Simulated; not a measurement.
# CsH6: what a guessed cell relaxes into, part 2 of 2

Aim: relax a trial structure of CsH6 and see where it ends.

DFT PBE, scalar-relativistic, plane waves, PAW. Earlier steps stand in the parts before.

**4. Final relaxation**

The end of the coarse run is made exact in the group found at a tolerance of 0.06 Å and reduced to its primitive cell.

Contents of input.yaml:

```yaml
crystal:
  lattice:
    - [0.0, 3.7723468456, 3.7723468456]
    - [3.7723468456, 0.0, 3.7723468456]
    - [3.7723468456, 3.7723468456, 0.0]
  atoms:
    - { symbol: Cs, position: [0.5, 0.5, 0.5] }
    - { symbol: H, position: [0.874134606, 0.125865394, 0.125865394] }
    - { symbol: H, position: [0.125865394, 0.874134606, 0.874134606] }
    - { symbol: H, position: [0.125865394, 0.874134606, 0.125865394] }
    - { symbol: H, position: [0.874134606, 0.125865394, 0.874134606] }
    - { symbol: H, position: [0.125865394, 0.125865394, 0.874134606] }
    - { symbol: H, position: [0.874134606, 0.874134606, 0.125865394] }
basis:
  ecutwfc: 420
kpoints:
  mp_grid: { grid: [10, 10, 10] }
hamiltonian:
  xc: pbe
scf:
  occupations: { method: gaussian, width: 0.1 }
output:
  forces: true
  stress: true
  eigenvalues: true
  write_density: true
  write_potential: true
  elf: true
  volumetric_format: npy
relax:
  adjacent_minimum: "off"
  f_tol: 0.01
  max_steps: 80
  cell: { stress_tol: 0.05 }
```

Launch:

```sh
$ dft run input.yaml --threads 1 --pin off --max-ram 2560MiB --backend cpu --events-out ev --progress --plain --runs-dir out
```

Standard output:

```text
Warning: RAYON_NUM_THREADS=1 ignored (pool sized by the plan → 1); use --threads N
Engine: dft, x86_64-unknown-linux-gnu
Pseudopotentials: kind: paw
Pseudopotential: Cs, paw, valence charge 9, recommended cutoff 420 eV (normal), Cs.paw
Pseudopotential: H, paw, valence charge 1, recommended cutoff 420 eV (normal), H.paw
Functional definition: PBE
  parameter kappa = 0.804
  parameter beta = 0.06672455060314922
  exchange = pbe_x(kappa = kappa, mu = beta*pi^2/3)
  correlation = pbe_c(beta = beta)
Crystal: 7 atoms, lattice volume = 107.366 Å³
Basis set: ecut = 420 eV, 2085 PW (Γ), exchange–correlation on 72×72×72 points (8 copies of the dense FFT grid, shifted against one another)
Bands: 15, of which v1, the nominal top of the filled ones, is band 8 counted from 1 (7 counted from 0)
Symmetry: 48 space group operations
Space group: Fm-3m (ITA 225), of the structure as read, at distance tolerance 4.8e-5 Å
k-points: 47 of 1000
Non-local potential: Cs, projectors of the file, l = 0: 3, l = 1: 2, l = 2: 2, l = 3: 2
Non-local potential: H, projectors of the file, l = 0: 2, l = 1: 1
PAW form: soft (Blöchl's): semilocal exchange-correlation on the pseudo side does not see the compensation charge
PAW one-centre angular grid: Cs, 194 points (default); XC on 64 Gauss nodes
PAW one-centre angular grid: H, 110 points (default); XC on 64 Gauss nodes
Initial density: superposition of atomic densities (neutral atoms: chi_scale 0, normalization atom), corrected by the library's trained network
Initial wavefunctions: pseudopotential atomic-orbital guess
Functional: x = pbe(κ = 0.804, μ = 0.2195149727645171), c = pbe(β = 0.06672455060314922)
SCF iter   1: F=—  HF=-5759.488748 eV  |F-HF|=—  |Δ(HF+E_count)|=         —  Δρ=1.26e-2  dr2=4.33e-1  ethr=1.77e-3  ⟨swp⟩=6.2  Hψ=4850  notcnv=0
preconditioner: auto → LDOS  [metal: Δε(μ)=0.009 eV  Ē_g=10.918 eV  σ=0.100 eV  W_gap=0.05  n_scr=14 (ndim 8)  ℏωp=12.9 eV  f_vac=0.110  D(μ)=9.69/eV (n_scr^D=112)  β→1.0]
SCF iter   2: F=—  HF=-5759.445856 eV  |F-HF|=—  |Δ(HF+E_count)|=   4.29e-2  Δρ=8.33e-3  dr2=2.06e-1  ethr=1.77e-3  ⟨swp⟩=2.0  Hψ=1346  notcnv=0  defer=64
SCF iter   3: F=—  HF=-5759.400020 eV  |F-HF|=—  |Δ(HF+E_count)|=   4.58e-2  Δρ=3.31e-3  dr2=3.52e-2  ethr=1.37e-3  ⟨swp⟩=2.1  Hψ=1047  notcnv=0  defer=64
SCF iter   4: F=—  HF=-5759.391103 eV  |F-HF|=—  |Δ(HF+E_count)|=   8.92e-3  Δρ=9.76e-4  dr2=1.39e-3  ethr=2.35e-4  ⟨swp⟩=2.1  Hψ=1494  notcnv=0  defer=62
SCF iter   5: F=—  HF=-5759.391968 eV  |F-HF|=—  |Δ(HF+E_count)|=   8.66e-4  Δρ=3.97e-4  dr2=1.15e-4  ethr=9.24e-6  ⟨swp⟩=2.3  Hψ=991  notcnv=0  defer=62
SCF iter   6: F=—  HF=-5759.392188 eV  |F-HF|=—  |Δ(HF+E_count)|=   2.19e-4  Δρ=1.01e-4  dr2=6.86e-6  ethr=7.66e-7  ⟨swp⟩=2.0  Hψ=947  notcnv=0  defer=62
SCF iter   7: F=—  HF=-5759.392198 eV  |F-HF|=—  |Δ(HF+E_count)|=   1.03e-5  Δρ=1.63e-5  dr2=1.20e-7  ethr=4.58e-8  ⟨swp⟩=2.0  Hψ=951  notcnv=0  defer=62
SCF iter   8: F=-5759.392199 eV  HF=-5759.392199 eV  |F-HF|=2.59e-8  |Δ(HF+E_count)|=   4.13e-7  Δρ=4.82e-6  dr2=1.11e-8  ethr=6.67e-10  ⟨swp⟩=14.1  Hψ=5101  notcnv=0
SCF 1 converged in 8 iterations: F = -5759.392199 eV  dr2 = 1.11e-8
relax step   1: F+E_penalty+E_count = -5759.39219854 eV  Δ(F+E_penalty+E_count) = +0.000e0 eV  max|allowed force component| = 1.098e-2 eV/Å  Δτ_max = 0.0000 Å  P = +0.265 GPa  Ω = 107.366 Å³  (8 SCF iters, dr2 threshold 1.00e-7 eV, accepted)
Crystal: 7 atoms, lattice volume = 109.203 Å³
Basis set: ecut = 420 eV, 2109 PW (Γ), exchange–correlation on 72×72×72 points (8 copies of the dense FFT grid, shifted against one another)
Initial density: handed on by an earlier stage of this run
Initial wavefunctions: those handed on with the density
iter 1 solved again at ethr=1.36e-6 eV; its pass at ethr=3.10e-3 eV (dr2=2.04e-4 eV) is discarded
SCF iter   1: F=—  HF=-5759.393535 eV  |F-HF|=—  |Δ(HF+E_count)|=         —  Δρ=3.58e-4  dr2=2.40e-4  ethr=1.36e-6  ⟨swp⟩=2.5  Hψ=4977  notcnv=0
preconditioner: auto → LDOS  [metal: Δε(μ)=0.005 eV  Ē_g=10.799 eV  σ=0.100 eV  W_gap=0.03  n_scr=14 (ndim 8)  ℏωp=12.8 eV  f_vac=0.077  D(μ)=8.81/eV (n_scr^D=112)  β→1.0]
SCF iter   2: F=—  HF=-5759.393551 eV  |F-HF|=—  |Δ(HF+E_count)|=   1.52e-5  Δρ=2.11e-4  dr2=1.20e-4  ethr=1.36e-6  ⟨swp⟩=1.6  Hψ=757  notcnv=0
SCF iter   3: F=—  HF=-5759.393526 eV  |F-HF|=—  |Δ(HF+E_count)|=   2.45e-5  Δρ=7.73e-5  dr2=1.83e-5  ethr=8.01e-7  ⟨swp⟩=2.0  Hψ=819  notcnv=0
SCF iter   4: F=—  HF=-5759.393524 eV  |F-HF|=—  |Δ(HF+E_count)|=   1.67e-6  Δρ=2.57e-5  dr2=1.30e-6  ethr=1.22e-7  ⟨swp⟩=3.0  Hψ=1034  notcnv=0
SCF iter   5: F=-5759.393525 eV  HF=-5759.393525 eV  |F-HF|=7.46e-8  |Δ(HF+E_count)|=   7.58e-7  Δρ=7.96e-6  dr2=5.69e-8  ethr=1.17e-9  ⟨swp⟩=7.1  Hψ=4259  notcnv=0
SCF 2 converged in 5 iterations: F = -5759.393525 eV  dr2 = 5.69e-8
relax step   2: F+E_penalty+E_count = -5759.39352531 eV  Δ(F+E_penalty+E_count) = -1.327e-3 eV  max|allowed force component| = 7.515e-3 eV/Å  Δτ_max = 0.0059 Å  P = +0.158 GPa  Ω = 109.203 Å³  energy of the carried Pulay correction = -1.146e-3 eV  (5 SCF iters, dr2 threshold 1.75e-7 eV, accepted)
Crystal: 7 atoms, lattice volume = 111.530 Å³
Basis set: ecut = 420 eV, 2133 PW (Γ), exchange–correlation on 72×72×72 points (8 copies of the dense FFT grid, shifted against one another)
iter 1 solved again at ethr=6.12e-6 eV; its pass at ethr=3.10e-3 eV (dr2=9.18e-4 eV) is discarded
SCF iter   1: F=—  HF=-5759.392541 eV  |F-HF|=—  |Δ(HF+E_count)|=         —  Δρ=6.87e-4  dr2=1.05e-3  ethr=6.12e-6  ⟨swp⟩=2.2  Hψ=4887  notcnv=0
preconditioner: auto → LDOS  [metal: Δε(μ)=0.007 eV  Ē_g=10.736 eV  σ=0.100 eV  W_gap=0.04  n_scr=14 (ndim 8)  ℏωp=12.7 eV  f_vac=0.082  D(μ)=8.96/eV (n_scr^D=112)  β→1.0]
SCF iter   2: F=—  HF=-5759.392340 eV  |F-HF|=—  |Δ(HF+E_count)|=   2.01e-4  Δρ=3.93e-4  dr2=4.63e-4  ethr=6.12e-6  ⟨swp⟩=1.0  Hψ=705  notcnv=0
SCF iter   3: F=—  HF=-5759.392262 eV  |F-HF|=—  |Δ(HF+E_count)|=   7.81e-5  Δρ=1.34e-4  dr2=5.76e-5  ethr=3.08e-6  ⟨swp⟩=1.9  Hψ=814  notcnv=0
SCF iter   4: F=—  HF=-5759.392259 eV  |F-HF|=—  |Δ(HF+E_count)|=   3.12e-6  Δρ=3.58e-5  dr2=2.69e-6  ethr=3.84e-7  ⟨swp⟩=3.0  Hψ=1038  notcnv=0
SCF iter   5: F=—  HF=-5759.392261 eV  |F-HF|=—  |Δ(HF+E_count)|=   1.64e-6  Δρ=1.15e-5  dr2=1.35e-7  ethr=1.80e-8  ⟨swp⟩=2.0  Hψ=954  notcnv=0
SCF iter   6: F=-5759.392261 eV  HF=-5759.392261 eV  |F-HF|=2.70e-8  |Δ(HF+E_count)|=   2.93e-7  Δρ=3.03e-6  dr2=6.66e-9  ethr=4.15e-10  ⟨swp⟩=9.9  Hψ=4605  notcnv=0
SCF 3 converged in 6 iterations: F = -5759.392261 eV  dr2 = 6.66e-9
relax step   3: F+E_penalty+E_count = -5759.39226089 eV  Δ(F+E_penalty+E_count) = +1.264e-3 eV  max|allowed force component| = 4.898e-2 eV/Å  Δτ_max = 0.0005 Å  P = -0.141 GPa  Ω = 111.530 Å³  energy of the carried Pulay correction = -2.569e-3 eV  (6 SCF iters, dr2 threshold 6.23e-8 eV, accepted)
Crystal: 7 atoms, lattice volume = 111.186 Å³
iter 1 solved again at ethr=1.13e-6 eV; its pass at ethr=3.10e-3 eV (dr2=1.70e-4 eV) is discarded
SCF iter   1: F=—  HF=-5759.393206 eV  |F-HF|=—  |Δ(HF+E_count)|=         —  Δρ=3.29e-4  dr2=1.99e-4  ethr=1.13e-6  ⟨swp⟩=2.8  Hψ=4764  notcnv=0
preconditioner: auto → LDOS  [metal: Δε(μ)=0.006 eV  Ē_g=10.765 eV  σ=0.100 eV  W_gap=0.03  n_scr=14 (ndim 8)  ℏωp=12.7 eV  f_vac=0.077  D(μ)=9.04/eV (n_scr^D=112)  β→1.0]
SCF iter   2: F=—  HF=-5759.393129 eV  |F-HF|=—  |Δ(HF+E_count)|=   7.68e-5  Δρ=1.73e-4  dr2=6.89e-5  ethr=1.13e-6  ⟨swp⟩=1.7  Hψ=941  notcnv=0
SCF iter   3: F=—  HF=-5759.393141 eV  |F-HF|=—  |Δ(HF+E_count)|=   1.19e-5  Δρ=6.89e-5  dr2=1.41e-5  ethr=4.60e-7  ⟨swp⟩=2.1  Hψ=867  notcnv=0
SCF iter   4: F=—  HF=-5759.393140 eV  |F-HF|=—  |Δ(HF+E_count)|=   1.12e-6  Δρ=2.22e-5  dr2=8.42e-7  ethr=9.43e-8  ⟨swp⟩=2.2  Hψ=885  notcnv=0
SCF iter   5: F=-5759.393141 eV  HF=-5759.393141 eV  |F-HF|=7.44e-8  |Δ(HF+E_count)|=   5.12e-7  Δρ=7.55e-6  dr2=4.90e-8  ethr=1.00e-9  ⟨swp⟩=10.5  Hψ=5016  notcnv=0
SCF 4 converged in 5 iterations: F = -5759.393141 eV  dr2 = 4.90e-8
relax step   4: F+E_penalty+E_count = -5759.39314075 eV  Δ(F+E_penalty+E_count) = -8.799e-4 eV  max|allowed force component| = 2.796e-3 eV/Å  Δτ_max = 0.0037 Å  P = -0.000 GPa  Ω = 111.186 Å³  energy of the carried Pulay correction = -2.360e-3 eV  (5 SCF iters, dr2 threshold 1.50e-7 eV, accepted)
Basis set: ecut = 420 eV, 2109 PW (Γ), exchange–correlation on 80×80×80 points (8 copies of the dense FFT grid, shifted against one another)
Initial wavefunctions: pseudopotential atomic-orbital guess (no wavefunctions were taken with the density)
iter 1 solved again at ethr=6.33e-7 eV; its pass at ethr=3.10e-3 eV (dr2=9.50e-5 eV) is discarded
SCF iter   1: F=—  HF=-5759.393400 eV  |F-HF|=—  |Δ(HF+E_count)|=         —  Δρ=1.70e-4  dr2=1.91e-6  ethr=6.33e-7  ⟨swp⟩=2.2  Hψ=6453  notcnv=0
preconditioner: auto → LDOS  [metal: Δε(μ)=0.006 eV  Ē_g=10.763 eV  σ=0.100 eV  W_gap=0.03  n_scr=14 (ndim 8)  ℏωp=12.7 eV  f_vac=0.078  D(μ)=9.02/eV (n_scr^D=112)  β→1.0]
SCF iter   2: F=—  HF=-5759.395704 eV  |F-HF|=—  |Δ(HF+E_count)|=   2.30e-3  Δρ=8.03e-6  dr2=8.25e-8  ethr=1.28e-8  ⟨swp⟩=2.0  Hψ=1038  notcnv=0
SCF iter   3: F=—  HF=-5759.395705 eV  |F-HF|=—  |Δ(HF+E_count)|=   5.11e-7  Δρ=3.54e-6  dr2=2.50e-8  ethr=5.50e-10  ⟨swp⟩=2.0  Hψ=1020  notcnv=0
SCF iter   4: F=—  HF=-5759.395705 eV  |F-HF|=—  |Δ(HF+E_count)|=   1.75e-8  Δρ=1.10e-6  dr2=3.38e-9  ethr=1.66e-10  ⟨swp⟩=2.2  Hψ=991  notcnv=0
SCF iter   5: F=—  HF=-5759.395705 eV  |F-HF|=—  |Δ(HF+E_count)|=   1.39e-9  Δρ=4.74e-7  dr2=4.57e-10  ethr=2.25e-11  ⟨swp⟩=2.3  Hψ=988  notcnv=0
SCF iter   6: F=-5759.395705 eV  HF=-5759.395705 eV  |F-HF|=5.73e-11  |Δ(HF+E_count)|=  8.22e-10  Δρ=1.67e-7  dr2=4.77e-11  ethr=1.00e-12  ⟨swp⟩=6.9  Hψ=2827  notcnv=0
SCF 5 converged in 6 iterations: F = -5759.395705 eV  dr2 = 4.77e-11
relax step   5: F+E_penalty+E_count = -5759.39570485 eV  Δ(F+E_penalty+E_count) = -2.564e-3 eV  max|allowed force component| = 3.571e-3 eV/Å  Δτ_max = 0.0000 Å  P = +0.016 GPa  Ω = 111.186 Å³  stress off target by 1.59e-2 GPa  SCF on the basis re-selected at this cell (its energy is not comparable with the rows above)  (6 SCF iters)
basis re-selected at this cell: Δ(F+E_penalty+E_count) = -2.564e-3 eV, ΔP = +0.016 GPa vs the last step (what re-selecting the basis moved, of the pressure what is left beyond the Pulay correction that the steps carried, after the strain that the cell walked since its last selection, with what the two solves' SCF thresholds leave and, on support functions, any second-order correction that the steps lacked; it is no measure of the basis error at this ecutwfc). The dense FFT grid was sized anew with the basis: this SCF ran on 40×40×40 points, the steps before it on 36×36×36, so part of this shift can come from that change (see relax.cell in the input reference). This SCF's stress stands 1.59e-2 GPa from its target on what of the cell is left free (relax.cell.stress_tol is 5.00e-2 GPa) and its largest allowed force component is 3.57e-3 eV/Å (relax.f_tol is 1.00e-2 eV/Å): within both
SCF converged after 6 iterations
Free energy (F): -5759.395705 eV
Harris-Foulkes:  -5759.395705 eV  (|F-HF|=5.73e-11)
Internal energy: -5759.350629 eV  (E = F + TS)
E sigma→0 (E₀):  -5759.373167 eV
Entropy (-TS):   -0.045076 eV (-6.439 meV/atom)
Fermi energy:    0.008164 eV
--- Per-component energies (eV) ---
  E_band       = -102.892204
  E_kinetic    = 217.783298
  E_local      = -416.539892  (includes V_loc(G=0)·N_el)
  E_nonlocal   = 37.627012
  E_hartree    = 137.038966
  E_xc         = -225.140683
  E_vxc        = -192.270204  (∫ρ·V_xc dr)
  E_paw        = -5068.997199  (= ΣΔE_a)
  E_vpaw       = -23.564868  (= ΣTr[D̂ρ^β])
  E_aug_tail   = -0.005449  (compensation charges beyond the density's cutoff)
  E_ewald      = -441.116683
  E_smearing   = -0.045076  (= −TS)
  E_closure    = 0.000000  (closes the sum)
  Σ components = -5759.395705   (vs F -5759.395705, Δ=0.00e0)
--- Forces (eV/Å), atoms counted from 1 ---
  atom   1  Cs     0.00000000    -0.00000000    -0.00000000
  atom   2  H      0.00357126    -0.00000000     0.00000000
  atom   3  H     -0.00357126     0.00000000    -0.00000000
  atom   4  H     -0.00000000     0.00357126    -0.00000000
  atom   5  H      0.00000000    -0.00357126     0.00000000
  atom   6  H     -0.00000000     0.00000000     0.00357126
  atom   7  H      0.00000000    -0.00000000    -0.00357126
  max |Σ_I F_I| component: 1.34e-18 eV/Å
--- Stress (GPa, compression-positive) ---
        0.015935      -0.000000      -0.000000
       -0.000000       0.015935      -0.000000
       -0.000000      -0.000000       0.015935
  P = ⅓ Tr σ = 0.0159 GPa (0.159 kbar)
--- Band table (eV; the first three rows and the last of 47) ---
  k-point 0: bands = ["-20.3513", "-8.8234", "-7.1703", "-7.1703", "-7.1703", "0.1688", "0.1688", "0.1688", "3.6556", "4.4087", "4.4087", "5.5447", "5.5447", "5.5447", "8.6954"]
  k-point 1: bands = ["-20.3504", "-8.8459", "-7.1707", "-7.1707", "-7.1435", "0.0507", "0.1109", "0.1109", "3.8816", "4.5617", "4.5617", "5.5101", "5.6366", "5.6366", "8.9705"]
  k-point 2: bands = ["-20.3480", "-8.9012", "-7.1718", "-7.1718", "-7.0762", "-0.2158", "-0.0290", "-0.0290", "4.4554", "4.9783", "4.9783", "5.4842", "5.9057", "5.9057", "9.6332"]
  k-point 46: bands = ["-20.3388", "-8.8626", "-7.3197", "-7.2853", "-7.0897", "-0.3749", "-0.0492", "0.0023", "4.8732", "5.0999", "5.6451", "5.9355", "6.9211", "8.1030", "9.1503"]
--- Relaxed structure (4 steps of the walk, 4 accepted, 1 SCFs on fresh bases) ---
  F+E_penalty+E_count = -5759.39570485 eV   max|allowed force component| = 3.571e-3 eV/Å   (the final SCF, on the basis selected at the relaxed cell)
  cell:  # Å, volume = 111.1858 Å³
    - [1.625742139245749e-33, 3.816568420457257, 3.816568420457257]
    - [3.816568420457257, 6.369215041119482e-35, 3.816568420457257]
    - [3.816568420457257, 3.816568420457257, 4.665450017620024e-34]
  atoms:
    - { symbol: Cs, position: [0.5, 0.5, 0.5] }
    - { symbol: H, position: [0.8754731708997467, 0.12452682910025326, 0.12452682910025326] }
    - { symbol: H, position: [0.12452682910025326, 0.8754731708997467, 0.8754731708997467] }
    - { symbol: H, position: [0.12452682910025326, 0.8754731708997467, 0.12452682910025326] }
    - { symbol: H, position: [0.8754731708997467, 0.12452682910025326, 0.8754731708997467] }
    - { symbol: H, position: [0.12452682910025324, 0.12452682910025324, 0.8754731708997467] }
    - { symbol: H, position: [0.8754731708997467, 0.8754731708997467, 0.12452682910025326] }
```

Wall time 53 s (1 thread of Intel Xeon at 2.50GHz (Skylake/Cascade Lake), shared host); peak memory 0.45 GiB.

Relaxation path:

| step | E - E(step 1) (eV/cell) | largest force component (eV/Å) | pressure (GPa) | volume (Å³) |
| --- | --- | --- | --- | --- |
| 1 | 0.0000 | 0.0110 | 0.26 | 107.37 |
| 2 | -0.0013 | 0.0075 | 0.16 | 109.20 |
| 3 | -0.0001 | 0.0490 | -0.14 | 111.53 |
| 4 | -0.0009 | 0.0028 | 0.00 | 111.19 |
| 5 | -0.0035 | 0.0036 | 0.02 | 111.19 |

Step 1 is the start. Step 5 repeats the geometry before it on a plane-wave basis chosen anew for that cell, so its energy need not be comparable with the rows above.

Lengths and angles in the start's conventional setting:

|  | before | after | change |
| --- | --- | --- | --- |
| a (Å) | 7.545 | 7.633 | +1.2 % |
| b (Å) | 7.545 | 7.633 | +1.2 % |
| c (Å) | 7.545 | 7.633 | +1.2 % |
| volume (Å³/atom) | 15.34 | 15.88 | +3.6 % |
| shortest distance (Å) | 1.343 | 1.344 | +0.1 % |
| space group (0.01 Å) | Fm-3m | Fm-3m | same |

Forces and stress were held to the start's 48 operations: a distortion of lower symmetry was not tested.

The maps below are laid out on this run's own conventional cell (a, b, c = 7.633, 7.633, 7.633 Å).

Density in a lattice plane of the grid's cell (edges 7.63 and 7.63 Å, at 0.000 of the third edge), which holds Cs and H.

Values in e/Å³, 12 rows by 12 columns:
```
0.84 0.38 0.19 0.06 0.17 0.92 1.09 0.92 0.17 0.06 0.19 0.38
0.71 0.19 0.05 0.02 0.04 0.17 0.32 0.17 0.04 0.02 0.05 0.19
0.10 0.06 0.02 0.01 0.02 0.06 0.10 0.06 0.02 0.01 0.02 0.06
0.32 0.17 0.04 0.02 0.05 0.19 0.71 0.19 0.05 0.02 0.04 0.17
1.09 0.92 0.17 0.06 0.19 0.38 0.84 0.38 0.19 0.06 0.17 0.92
0.00 1.09 0.32 0.10 0.71 0.84 0.31 0.84 0.71 0.10 0.32 1.09
1.09 0.92 0.17 0.06 0.19 0.38 0.84 0.38 0.19 0.06 0.17 0.92
0.32 0.17 0.04 0.02 0.05 0.19 0.71 0.19 0.05 0.02 0.04 0.17
0.10 0.06 0.02 0.01 0.02 0.06 0.10 0.06 0.02 0.01 0.02 0.06
0.71 0.19 0.05 0.02 0.04 0.17 0.32 0.17 0.04 0.02 0.05 0.19
0.84 0.38 0.19 0.06 0.17 0.92 1.09 0.92 0.17 0.06 0.19 0.38
0.31 0.84 0.71 0.10 0.32 1.09 0.00 1.09 0.32 0.10 0.71 0.84
```
Columns run along the first of these edges and rows up along the second, over one cell in 12 and 12 even steps from the bottom left corner. Atoms in the plane (fractional): Cs at (0.00, 0.50), Cs at (0.50, 0.00), H at (0.12, 0.00), H at (0.62, 0.50), H at (0.38, 0.50), H at (0.88, 0.00), H at (0.00, 0.12), H at (0.50, 0.62), H at (0.00, 0.88), H at (0.50, 0.38).

ELF in the same plane.

Ten even steps from '0' (0.01) to '9' (0.99):
```
347998216884148861289964
986675104888888840157668
998542001478887410024589
987420000012221000002468
221000000012221000000012
221000002478986420000012
887410024589998542001478
888840157668986675104888
148861289974346998216884
017861289983138998216871
148861289964347998216884
888840157668986675104888
887410024589998542001478
221000002468987420000012
221000000012221000000012
986420000012221000002478
998542001478887410024589
986675104888888840157668
346998216884148861289974
138998216871017861289983
```
Columns run along the first of these edges and rows up along the second, over one cell in 24 and 20 even steps from the bottom left corner. Atoms in the plane (fractional): Cs at (0.00, 0.50), Cs at (0.50, 0.00), H at (0.12, 0.00), H at (0.62, 0.50), H at (0.38, 0.50), H at (0.88, 0.00), H at (0.00, 0.12), H at (0.50, 0.62), H at (0.00, 0.88), H at (0.50, 0.38).

Both are smooth fields of the valence electrons: close to the nuclei they are not physical.

Maxima of ELF outside the ion cores: 0.99 at H.

**5. What came out**

The summary covers parts 1 to 2. Changes of volume or cell count from the first structure of part 1.

```
                                                              quantity                                                                      value
                                symmetry at the end (tolerance 0.05 Å)                                                space group Fm-3m (No. 225)
                                                     conventional cell  a = 7.633 Å, b = 7.633 Å, c = 7.633 Å, α = 90.00°, β = 90.00°, γ = 90.00°
                                                                volume                                                              15.88 Å³/atom
energy over the elements (uncorrected; H, N, O, F and Cl as molecules)                                                              +0.95 eV/atom
                                                       gap on the mesh                                                               none (metal)
```

In words: The space group Fm-3m (No. 225) is kept, and the volume per atom grows by 11.6 % from the first guess. With a positive formation energy it can't be a ground state. No finished test with a distortion of lower symmetry is shown, so the end may be a saddle point.
